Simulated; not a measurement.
# C2H5NSe: the cost of one run

Computed with the Python package of the program. Level of theory: B3LYP/6-31G*.

## 1. The structure

Bond lengths: C1–C2 1.475 Å, C2–N3 1.263 Å, C2–Se4 1.853 Å, C1–H5 1.071 Å, C1–H6 1.187 Å, C1–H7 1.105 Å, N3–H8 0.998 Å, Se4–H9 1.556 Å. Angles: C1–C2–N3 118.0°, C1–C2–Se4 122.4°, N3–C2–Se4 119.7°, C2–C1–H5 113.7°, C2–C1–H6 108.6°, C2–C1–H7 112.3°, H5–C1–H6 106.3°, H5–C1–H7 109.8°, H6–C1–H7 105.6°, C2–N3–H8 124.6°, C2–Se4–H9 94.5°.

c2h5nse.xyz, read by the script:

```xyz
9

C     0.50310    0.80870   -0.67880
C    -0.08170   -0.38380   -0.03740
N     0.62360   -1.42920    0.02320
Se   -1.78550   -0.38300    0.69060
H     1.36490    1.19240   -0.17160
H    -0.30530    1.67820   -0.66850
H     0.74050    0.63760   -1.74390
H     0.34720   -2.27410    0.47750
H    -1.31830    0.10700    2.09200
```

## 2. The script

Input file c2h5nse.py:

```python
"""X-H bond energies and deprotonation of C2H5NSe without relaxation."""

import dft as az

BASIS_SET = "6-31G*"
XC = "b3lyp"


def single_point(molecule, charge=0, unpaired=0):
    calc = (
        molecule.calculation()
        .basis(gaussian=BASIS_SET)
        .functional(XC)
    )
    if charge:
        calc = calc.charge(charge)
    if unpaired:
        calc = calc.spin("collinear", total=unpaired)
    return calc.run(threads=1, pin="off").report["free_energy_ev"]

def without(molecule, index):
    rest = az.Crystal.molecule()
    for i, site in enumerate(molecule.cartesian_sites):
        if i != index:
            rest = rest.atom(site.symbol, site.position_ang)
    return rest

geometry = az.Crystal.molecule_from_extxyz("c2h5nse.xyz")

whole = single_point(geometry, 0)
hydrogen = single_point(az.Crystal.molecule().atom("H", (0, 0, 0)), 0, 1)
print(f"E(molecule) = {whole:.5f} eV, E(H) = {hydrogen:.5f} eV")
for index in [6, 7, 8]:
    radical = single_point(without(geometry, index), 0, 1)
    print(f"H{index}: homolysis {(radical + hydrogen - whole):.3f} eV")
    anion = single_point(without(geometry, index), -1)
    print(f"H{index}: loss of a proton {(anion - whole):.3f} eV")
```

## 3. The input behind the calls

The package turns the script's settings into the engine's input (first run):

```yaml
crystal:
  periodic: [false, false, false]
  atoms:
    - { symbol: C, position_ang: [0.5031, 0.8087, -0.6788] }
    - { symbol: C, position_ang: [-0.0817, -0.3838, -0.0374] }
    - { symbol: "N", position_ang: [0.6236, -1.4292, 0.0232] }
    - { symbol: Se, position_ang: [-1.7855, -0.383, 0.6906] }
    - { symbol: H, position_ang: [1.3649, 1.1924, -0.1716] }
    - { symbol: H, position_ang: [-0.3053, 1.6782, -0.6685] }
    - { symbol: H, position_ang: [0.7405, 0.6376, -1.7439] }
    - { symbol: H, position_ang: [0.3472, -2.2741, 0.4775] }
    - { symbol: H, position_ang: [-1.3183, 0.107, 2.092] }
basis:
  gaussian:
    orbitals: "6-31G*"
hamiltonian:
  xc: b3lyp
```

## 4. The run

Launch:

```sh
python c2h5nse.py
```

**Question.** How long does this script take on 1 thread of Arm Neoverse V1, shared host, and how much memory does it need?

About 37 s, with a peak of 0.31 GiB.
